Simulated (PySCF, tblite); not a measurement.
# C₃HBBrF₃: geometry, infrared bands, NMR shifts and spin-spin couplings

Wanted: the infrared bands, NMR shifts and spin-spin couplings of C₃HBBrF₃ (`FB(F)C1=C(F)[C@@H]1Br`), by calculation.

The runs use tblite 0.8.0 and PySCF 2.14.0, with density-fitted response routines of our own; the level of theory stands in each step. All values are computed, except where a source is named. Atoms are numbered from 0 throughout.

## (1) Starting geometry

9 atoms, charge 0, multiplicity 1; geometry from: force field or distance geometry start.

Bonds of the start (Å): F0–B1 1.44, B1–F2 1.46, B1–C3 1.57, C3–C4 1.35, C4–F5 1.37, C4–C6 1.50, C6–Br7 1.94, C6–C3 1.49, C6–H8 1.10.

## (2) Relaxing the molecule with GFN2-xTB

Job settings and geometry (Å):

```
{"job": {"kind": "relax", "xc": "GFN2-xTB", "basis": "xTB"}, "charge": 0, "multiplicity": 1}
F     -2.311800    -0.457100    -1.211700
B     -1.566000    -0.702600    -0.008100
F     -2.266300    -0.442600     1.245800
C     -0.056300    -0.282700    -0.034900
C      1.237700    -0.596100     0.181000
F      2.144400    -1.552300     0.562900
C      0.940600     0.787500    -0.318900
Br     0.860900     2.249400     0.954200
H      1.030600     1.002500    -1.395500
```

Started as:

```bash
$ OMP_NUM_THREADS=1 python probes_run.py task.json out
```

The driver reads the jobs from task.json and runs them one after another.

Output:

```text
step      E/eV     max force
  0    -718.33379    3.838
  1    -719.03336    2.496
  2    -719.30256    3.557
  3    -719.47397    1.304
  4    -719.50212    0.745
  5    -719.52614    0.450
  6    -719.53959    0.297
  7    -719.54970    0.246
  8    -719.55529    0.222
  9    -719.56127    0.243
 10    -719.56630    0.223
 11    -719.57001    0.143
 12    -719.57250    0.163
 13    -719.57487    0.167
 14    -719.57758    0.148
 15    -719.58028    0.173
 16    -719.58271    0.160
 17    -719.58530    0.208
 18    -719.58837    0.214
 19    -719.59170    0.163
 20    -719.59496    0.144
 21    -719.59801    0.130
 22    -719.60088    0.149
 23    -719.60317    0.128
 24    -719.60448    0.111
 25    -719.60537    0.107
 26    -719.60606    0.086
 27    -719.60642    0.044
 28    -719.60662    0.044
 29    -719.60681    0.045
 30    -719.60705    0.052
 31    -719.60744    0.071
 32    -719.60806    0.108
 33    -719.60915    0.143
 34    -719.61126    0.194
 35    -719.61447    0.279
 36    -719.61954    0.267
 37    -719.62786    0.572
 38    -719.62314    0.507
 39    -719.63145    0.643
 40    -719.63153    0.597
 41    -719.63955    0.159
 42    -719.64258    0.262
 43    -719.64651    0.346
 44    -719.65469    0.282
 45    -719.65717    0.228
 46    -719.65969    0.309
 47    -719.66238    0.161
 48    -719.66616    0.129
 49    -719.67124    0.311
 50    -719.67327    0.198
 51    -719.67499    0.150
 52    -719.67591    0.164
 53    -719.67890    0.187
 54    -719.68015    0.215
 55    -719.68215    0.183
 56    -719.68287    0.196
 57    -719.68379    0.067
 58    -719.68443    0.076
 59    -719.68572    0.072
 60    -719.68611    0.045
 61    -719.68627    0.018
 62    -719.68629    0.044
 63    -719.68632    0.032
 64    -719.68637    0.010
 65    -719.68644    0.016
 66    -719.68650    0.017
 67    -719.68653    0.016
 68    -719.68654    0.013
 69    -719.68655    0.016
 70    -719.68656    0.013
 71    -719.68656    0.009
```

Along the way: (not every step is listed)

```csv
step,energy from step 0 (eV),largest force (eV/Å)
0,0.0000,3.8377
1,-0.6996,2.4964
2,-0.9688,3.5567
3,-1.1402,1.3035
4,-1.1683,0.7448
5,-1.1924,0.4498
6,-1.2058,0.2968
7,-1.2159,0.2464
8,-1.2215,0.2215
13,-1.2411,0.1671
18,-1.2546,0.2141
23,-1.2694,0.1278
28,-1.2728,0.0445
33,-1.2754,0.1435
38,-1.2894,0.5066
43,-1.3127,0.3456
48,-1.3324,0.1291
53,-1.3451,0.1865
58,-1.3506,0.0761
63,-1.3525,0.0320
66,-1.3527,0.0173
67,-1.3527,0.0157
68,-1.3528,0.0134
69,-1.3528,0.0158
70,-1.3528,0.0127
71,-1.3528,0.0093
```

Close pairs (by a distance rule), those that changed most:

| bond | before (Å) | after (Å) | change (Å) |
| --- | --- | --- | --- |
| B1–F2 | 1.460 | 1.314 | -0.146 |
| F0–B1 | 1.437 | 1.311 | -0.126 |
| C4–F5 | 1.372 | 1.299 | -0.073 |
| C4–C6 | 1.501 | 1.461 | -0.040 |
| B1–C3 | 1.567 | 1.528 | -0.039 |
| C3–C6 | 1.490 | 1.526 | +0.036 |
| C3–C4 | 1.349 | 1.316 | -0.033 |
| C6–H8 | 1.102 | 1.081 | -0.020 |

The final coordinates are the input of the step that follows.

## (3) Infrared spectrum with GFN2-xTB

Job settings and geometry (Å):

```
{"job": {"kind": "ir", "xc": "GFN2-xTB", "basis": "xTB"}, "charge": 0, "multiplicity": 1}
F     -2.522759     0.286845    -0.482848
B     -1.639385    -0.541410     0.020662
F     -2.122355    -1.654427     0.523888
C     -0.139562    -0.247289     0.004785
C      1.101521    -0.518698     0.347403
F      1.948941    -1.279996     0.971471
C      0.964870     0.714672    -0.423482
Br     1.143918     2.440568     0.467280
H      1.278373     0.805729    -1.454339
```

Output:

```text
mode    cm-1     km/mol
  1      30.4      0.08
  2      63.2      1.41
  3     115.8      5.49
  4     139.9      2.88
  5     251.3      1.27
  6     309.0      0.88
  7     397.7     27.26
  8     413.5      9.44
  9     511.5     41.87
 10     553.9     68.58
 11     590.9     18.02
 12     649.3     15.53
 13     769.1     19.07
 14     964.0      5.48
 15    1098.5    223.51
 16    1195.2    147.79
 17    1210.8     58.16
 18    1306.9    396.41
 19    1343.3    325.64
 20    1913.8    432.96
 21    3034.2      4.22
```

Hardware: 1 thread of Arm Neoverse N1, shared host.

Which atoms move in the most intense modes:

```csv
cm⁻¹,km/mol,atoms
512,41.9,"B1 28 %, C6 26 %, C4 13 %"
554,68.6,"B1 27 %, C3 26 %, C4 21 %, C6 18 %"
1098,223.5,"C6 27 %, C3 22 %, B1 15 %, F5 10 %"
1195,147.8,"C6 31 %, H8 28 %, C4 16 %, B1 11 %"
1211,58.2,"H8 65 %, C4 14 %"
1307,396.4,"B1 73 %, F0 14 %, F2 13 %"
1343,325.6,"B1 40 %, C3 24 %, C4 19 %"
1914,433.0,"C4 55 %, C3 38 %"
```

## (4) NMR shieldings: PBE0/pcSseg-1

Same as in step 3 but for these lines:

```diff
@@ -1,2 +1,2 @@
-{"job": {"kind": "ir", "xc": "GFN2-xTB", "basis": "xTB"}, "charge": 0, "multiplicity": 1}
+{"job": {"kind": "nmr", "xc": "PBE0", "basis": "pcSseg-1"}, "charge": 0, "multiplicity": 1}
 F     -2.522759     0.286845    -0.482848
```

With the program's defaults for keys left out, this is: GIAO PBE0/pcSseg-1 NMR shielding, non-relativistic, gas phase.

Output:

```text
coarse grid: 46424 points
cycle   1  E = -3012.3321144133  dE =  1.519e-01  |g| = 9.747e-01  |ddm| = 2.990e+00
cycle   2  E = -3012.2437846335  dE =  8.833e-02  |g| = 1.090e+00  |ddm| = 1.129e+00
cycle   3  E = -3012.4208515659  dE = -1.771e-01  |g| = 2.262e-01  |ddm| = 7.910e-01
cycle   4  E = -3012.4288784554  dE = -8.027e-03  |g| = 6.837e-02  |ddm| = 1.894e-01
cycle   5  E = -3012.4296927116  dE = -8.143e-04  |g| = 2.608e-02  |ddm| = 6.950e-02
cycle   6  E = -3012.4298306402  dE = -1.379e-04  |g| = 5.053e-03  |ddm| = 2.000e-02
cycle   7  E = -3012.4298352833  dE = -4.643e-06  |g| = 2.042e-03  |ddm| = 6.248e-03
final grid: 98096 points
cycle   8  E = -3012.4298447701  dE =  1.579e-06  |g| = 3.519e-03  |ddm| = 4.916e-03
cycle   9  E = -3012.4298396006  dE =  5.170e-06  |g| = 6.206e-03  |ddm| = 7.958e-03
cycle  10  E = -3012.4298472311  dE = -7.630e-06  |g| = 3.910e-04  |ddm| = 5.052e-03
cycle  11  E = -3012.4298472633  dE = -3.222e-08  |g| = 5.674e-05  |ddm| = 3.338e-04
cycle  12  E = -3012.4298472640  dE = -7.044e-10  |g| = 1.301e-05  |ddm| = 5.903e-05
converged SCF energy = -3012.4298472640

GIAO shielding tensors (ppm)
atom      isotropic    diamagn.    paramagn.     s11        s22        s33       span
  0 F      251.380     466.828    -215.448     81.722    299.040    373.377    291.655
  1 B       81.865     193.383    -111.518     74.934     81.090     89.571     14.637
  2 F      243.297     466.287    -222.991     85.472    277.488    366.929    281.457
  3 C       95.182     255.395    -160.214      5.794    105.508    174.242    168.448
  4 C        3.725     253.008    -249.283   -129.522     67.066     73.632    203.154
  5 F      264.957     470.001    -205.044     91.771    196.603    506.496    414.725
  6 C      139.181     247.502    -108.321     92.507    118.043    206.994    114.487
  7 Br    2018.430    3122.081   -1103.651   1275.884   1745.229   3034.176   1758.292
  8 H       27.146      28.597      -1.451     19.358     25.715     36.364     17.006
```

Run time: 47 s. Hardware: 1 thread of Arm Neoverse N1, shared host; peak memory 0.71 GiB.

Shifts follow as δ = σ(reference) − σ, with reference shieldings (ppm) from runs at the same level and on the same kind of geometry: 1H TMS 31.72, 13C TMS 186.9, 19F CFCl3 170.9, 11B BF3·OEt2 100.1, 79Br HBr 2622. The references are single molecules in the gas phase, so shifts against H2O, NH3, PH3, H3PO4 or CFCl3 are not on the usual liquid scales and can be off by tens of ppm. Atoms listed in one row are averaged.

```
 atoms                                                 environment  σ (ppm)  δ (ppm)  δ scaled to CDCl3
    C4                             fully substituted alkene carbon      3.7    183.2              176.9
    C3                             fully substituted alkene carbon     95.2     91.7               87.6
    C6                three-membered-ring carbon bearing a halogen    139.2     47.7               29.8
    H8  hydrogen on a three-membered-ring carbon bearing a halogen    27.15     4.57               4.41
F0, F2                                        fluorine bonded to B    247.3    -76.4                  –
    F5                                            vinylic fluorine    265.0    -94.0                  –
    B1                                      boron bonded to C, 2 F     81.9     18.2                  –
   Br7                                         bromine bonded to C     2018      604                  –
```

The scaled column applies a straight-line fit of computed shieldings to shifts measured in CDCl3, with any fitted terms for Cl, Br or S neighbours, and one for carbons that bear F (root-mean-square error 0.16 ppm for H, 1.9 ppm for C).

The run also stored atomic charges by several schemes (e):

| atoms | Mulliken | IAO | Hirshfeld | ESP fit |
| --- | --- | --- | --- | --- |
| F0, F2 | -0.27 | -0.30 | -0.13 | -0.29 |
| B1 | 0.73 | 0.72 | 0.32 | 0.79 |
| C3 | -0.23 | -0.22 | -0.10 | -0.30 |
| C4 | 0.38 | 0.37 | 0.12 | 0.35 |
| F5 | -0.18 | -0.18 | -0.02 | -0.09 |
| C6 | -0.20 | -0.17 | -0.03 | -0.30 |
| Br7 | -0.13 | -0.08 | -0.08 | -0.08 |

Mayer bond orders: F0–B1 1.15, B1–F2 1.13, B1–C3 0.97, C3–C4 1.59, C4–F5 1.08, C4–C6 1.03, C6–Br7 0.98, C6–C3 0.79.

Ring of atoms C3, C4, C6: NICS(0) -29.5, NICS(1) -5.9, NICS(1)zz -10.5 ppm (means of both faces; NICS(1) differs between them: -7.3 and -4.5).

The two faces differ (NICS(1)zz -13.9 and -7.1 ppm).

In rings of three or four atoms NICS is ruled by the nearby σ bonds, so it says little on aromaticity.

Orbitals, density, ELF and potential are computed afterwards from the orbital file.

Frontier orbitals at PBE0/pcSseg-1, with the share of their density that lies nearest to each atom:

```
orbital  energy (eV)                    lies on
   HOMO        -8.07           Br7 80 %; C6 6 %
   LUMO        -2.20  C4 28 %; B1 27 %; C3 20 %
```

ELF in a plane through or near 7 of the atoms.

Ten even steps from '0' (0.00) to '9' (0.94):
```
0000000000000000000000000000
0000000000000000000000000000
0000000000000000000000000000
0000001232200000000000000000
0000135666520000011110000000
0000357776520000045653100000
0001467764321000179798420000
0000455545654310068478520000
0000233247558865337875200000
0000000146328735929121000000
0000000158976482930677641000
0000000027733986523837862000
0000000003522774103898741000
0000000147884321002676310000
0000000379786200000111000000
0000000158887400000000000000
0000000002232100000000000000
0000000000000000000000000000
0000000000000000000000000000
0000000000000000000000000000
```
The map spans 10.4 Å across and 9.5 Å up, centred on the molecule. Atoms in the plane (x, y in Å): F0 (2.2, 1.4), B1 (1.7, 0.1), F2 (2.6, -0.8), C3 (0.2, -0.2), C4 (-0.8, -1.0), F5 (-1.3, -2.2), C6 (-1.2, 0.4).

log10 of the density (e/Å³) in the same plane.

Ten even steps from '0' (-4.0) to '9' (2.0):
```
0000000000000000000000000000
0000000000000000000000000000
0000011122110000000000000000
0000122333321100001110000000
0001234444433211233433210000
0012334455443322345554321000
0012345555554433467876532000
0012345556665544567986542000
0012344556666655566776432000
0001234456776677679665442100
0000223456666797666676543100
0000113346687766556788653200
0000012346677665445677653100
0000013456776554344555442000
0000013457876533222333321000
0000002356765432101111100000
0000001234444320000000000000
0000000022332100000000000000
0000000000000000000000000000
0000000000000000000000000000
```
The map spans 10.4 Å across and 9.5 Å up, centred on the molecule. Atoms in the plane (x, y in Å): F0 (2.2, 1.4), B1 (1.7, 0.1), F2 (2.6, -0.8), C3 (0.2, -0.2), C4 (-0.8, -1.0), F5 (-1.3, -2.2), C6 (-1.2, 0.4).

On the surface of density 0.002 e/bohr³ the electrostatic potential runs from -0.55 V near F0 to 1.99 V near B1.

## (5) J couplings: B3LYP/pcSseg-1+pcJ-1

Same as in step 4 but for these lines:

```diff
@@ -1,2 +1,2 @@
-{"job": {"kind": "nmr", "xc": "PBE0", "basis": "pcSseg-1"}, "charge": 0, "multiplicity": 1}
+{"job": {"kind": "j", "xc": "B3LYP", "basis": "pcJ-1"}, "charge": 0, "multiplicity": 1}
 F     -2.522759     0.286845    -0.482848
```

Level: B3LYP/pcJ-1 Br:pcSseg-1 indirect spin-spin coupling, non-relativistic, gas phase.

Output:

```text
coarse grid: 46424 points
cycle   1  E = -3013.1483409993  dE =  9.391e-02  |g| = 1.045e+00  |ddm| = 2.966e+00
cycle   2  E = -3013.0162476761  dE =  1.321e-01  |g| = 1.268e+00  |ddm| = 1.175e+00
cycle   3  E = -3013.2441393079  dE = -2.279e-01  |g| = 2.596e-01  |ddm| = 8.406e-01
cycle   4  E = -3013.2540579080  dE = -9.919e-03  |g| = 8.802e-02  |ddm| = 2.154e-01
cycle   5  E = -3013.2554799510  dE = -1.422e-03  |g| = 3.442e-02  |ddm| = 8.894e-02
cycle   6  E = -3013.2557161309  dE = -2.362e-04  |g| = 6.738e-03  |ddm| = 2.528e-02
cycle   7  E = -3013.2557250443  dE = -8.913e-06  |g| = 2.447e-03  |ddm| = 8.290e-03
final grid: 98096 points
cycle   8  E = -3013.2557118547  dE =  2.713e-06  |g| = 4.479e-03  |ddm| = 6.041e-03
cycle   9  E = -3013.2557020202  dE =  9.834e-06  |g| = 8.419e-03  |ddm| = 1.026e-02
cycle  10  E = -3013.2557158257  dE = -1.381e-05  |g| = 5.451e-04  |ddm| = 6.561e-03
cycle  11  E = -3013.2557158882  dE = -6.246e-08  |g| = 9.574e-05  |ddm| = 4.782e-04
cycle  12  E = -3013.2557158903  dE = -2.105e-09  |g| = 2.099e-05  |ddm| = 9.581e-05
cycle  13  E = -3013.2557158904  dE = -7.731e-11  |g| = 1.815e-06  |ddm| = 1.460e-05
converged SCF energy = -3013.2557158904

Indirect spin-spin couplings (Hz)
  i      j    bonds     total        FC       PSO       DSO        SD
  0 F    1 B    1   -101.623   -50.545   -52.602     1.043     0.481
  0 F    2 F    2   -205.622    60.355  -269.521    -0.952     4.496
  0 F    3 C    2     55.737    58.568    -2.627     0.124    -0.327
  0 F    4 C    3     25.324    11.012     8.673    -0.195     5.834
  0 F    5 F    4     39.554     1.201    22.509    -0.924    16.768
  0 F    6 C    3     -0.594    -0.636     0.012     0.079    -0.049
  0 F    8 H    4      1.626     1.451     0.340    -0.157    -0.008
  1 B    2 F    1   -108.455   -57.691   -52.106     1.032     0.310
  1 B    3 C    1    141.417   142.395    -1.626     0.490     0.158
  1 B    4 C    2      0.175    -1.837     1.165     0.035     0.812
  1 B    5 F    3      1.130    -1.107     0.581    -0.103     1.759
  1 B    6 C    2     -0.194    -0.337    -0.077     0.061     0.159
  1 B    8 H    3     -1.050    -1.190     0.134    -0.023     0.029
  2 F    3 C    2     49.372    51.869    -1.941     0.111    -0.666
  2 F    4 C    3      4.375     0.113     0.887     0.005     3.371
  2 F    5 F    4      8.226     4.715    -4.606    -0.225     8.342
  2 F    6 C    3      7.381     5.406     0.918    -0.166     1.223
  2 F    8 H    4      0.475    -0.048     1.204    -0.865     0.184
  3 C    4 C    1     64.789    65.837    -5.154     0.339     3.768
  3 C    5 F    2    -33.326   -12.778   -28.292    -0.375     8.119
  3 C    6 C    1      9.737    10.860    -0.929     0.297    -0.490
  3 C    8 H    2     -0.061    -0.181     0.241    -0.102    -0.019
  4 C    5 F    1   -548.734  -487.609   -49.657     0.932   -12.399
  4 C    6 C    1     19.270    22.172    -2.744     0.365    -0.523
  4 C    8 H    2     -6.094    -5.965    -0.018    -0.044    -0.067
  5 F    6 C    2     10.012     9.621     1.047    -0.179    -0.476
  5 F    8 H    3     -7.329    -7.606     1.718    -1.090    -0.351
  6 C    8 H    1    230.582   229.199    -0.630     1.433     0.580
```

Run time: 2.7 min. Hardware: 1 thread of Arm Neoverse N1, shared host; peak memory 0.96 GiB.

A choice of the couplings up to four bonds, sorted by the number of bonds, with means over like pairs; isotopes 11B, 13C, 19F, 1H:

```
 pair  bonds  J (Hz)  Fermi contact (Hz)  dihedral (°)
C4–F5      1  -548.7              -487.6             –
C6–H8      1   230.6               229.2             –
B1–C3      1   141.4               142.4             –
F0–B1      1  -105.0               -54.1             –
C3–C4      1    64.8                65.8             –
C4–C6      1    19.3                22.2             –
C3–C6      1     9.7                10.9             –
F0–F2      2  -205.6                60.4             –
F0–C3      2    52.6                55.2             –
C3–F5      2   -33.3               -12.8             –
F5–C6      2    10.0                 9.6             –
C4–H8      2    -6.1                -6.0             –
F0–C4      3    14.8                 5.6             –
F5–H8      3    -7.3                -7.6            75
F0–C6      3     3.4                 2.4             –
B1–F5      3     1.1                -1.1             1
B1–H8      3    -1.1                -1.2           -74
F0–F5      4    23.9                 3.0             –
F0–H8      4     1.1                 0.7             –
```

The response was solved for the nuclei of B, C, F, H alone, so couplings that need other nuclei can be missing.

Quadrupole couplings from the field gradients of the same density:

```
atom  isotope  eQq/h (MHz)     η
 Br7     79Br        557.3  0.03
  B1      11B        2.901  0.55
```

Joined with the shifts from before (PBE0/pcSseg-1, unscaled), the couplings predict the line list below for 400 MHz. Couplings to quadrupolar nuclei are left out.

1H NMR δ 4.57 (dt, J = 7.3, 1.1 Hz, 1H).

## (6) Results

```
                                                                 quantity                     value
                                strongest single infrared mode (GFN2-xTB)     1914 cm⁻¹, 433 km/mol
                                             zero-point energy (GFN2-xTB)             24.1 kcal/mol
                                   13C shifts against TMS (PBE0/pcSseg-1)     183.2, 91.7, 47.7 ppm
                                    1H shifts against TMS (PBE0/pcSseg-1)                  4.57 ppm
19F shifts against CFCl3 (PBE0/pcSseg-1, means over atoms taken as alike)          -76.4, -94.0 ppm
                              11B shifts against BF3·OEt2 (PBE0/pcSseg-1)                  18.2 ppm
                                  79Br shifts against HBr (PBE0/pcSseg-1)                   604 ppm
                                    surface potential, least and greatest        -0.55 V and 1.99 V
                     largest coupling of the table (B3LYP/pcSseg-1+pcJ-1)  1J(C,F) C4–F5, -548.7 Hz
```

**Reading.** Relaxing lowered the energy by 1.353 eV in 71 steps; the close pair that moved most is B1–F2, from 1.460 to 1.314 Å. All 21 modes are real, so the xTB geometry is a minimum. The strongest single mode, at 1914 cm⁻¹, moves mainly C4 and C3. GFN2-xTB is a fitted tight-binding method: band positions and strengths are rough. Its intensities can rank the bands wrongly. C6 stands next to heavy halogen, whose spin-orbit shielding this run leaves out, so the computed shift lies too far downfield, most of all for carbon beside Br or I. At PBE0/pcSseg-1: The largest span, 1758 ppm, is at Br7, where the paramagnetic term is -1104 ppm. By nearest atom (PBE0/pcSseg-1), the HOMO sits on Br7 80 %; C6 6 % and the LUMO on C4 28 %; B1 27 %. In the run at B3LYP/pcSseg-1+pcJ-1, the largest coupling of the table is C4–F5, -548.7 Hz, of which the Fermi-contact term gives -487.6 Hz. Couplings across rotatable bonds belong to this one conformer; where others are populated, the observed values are averages. Density functionals describe couplings to fluorine poorly, F–F couplings above all, so those rows are rough. Spin-orbit coupling is left out, which matters for shieldings and couplings at and beside the heavy atoms.
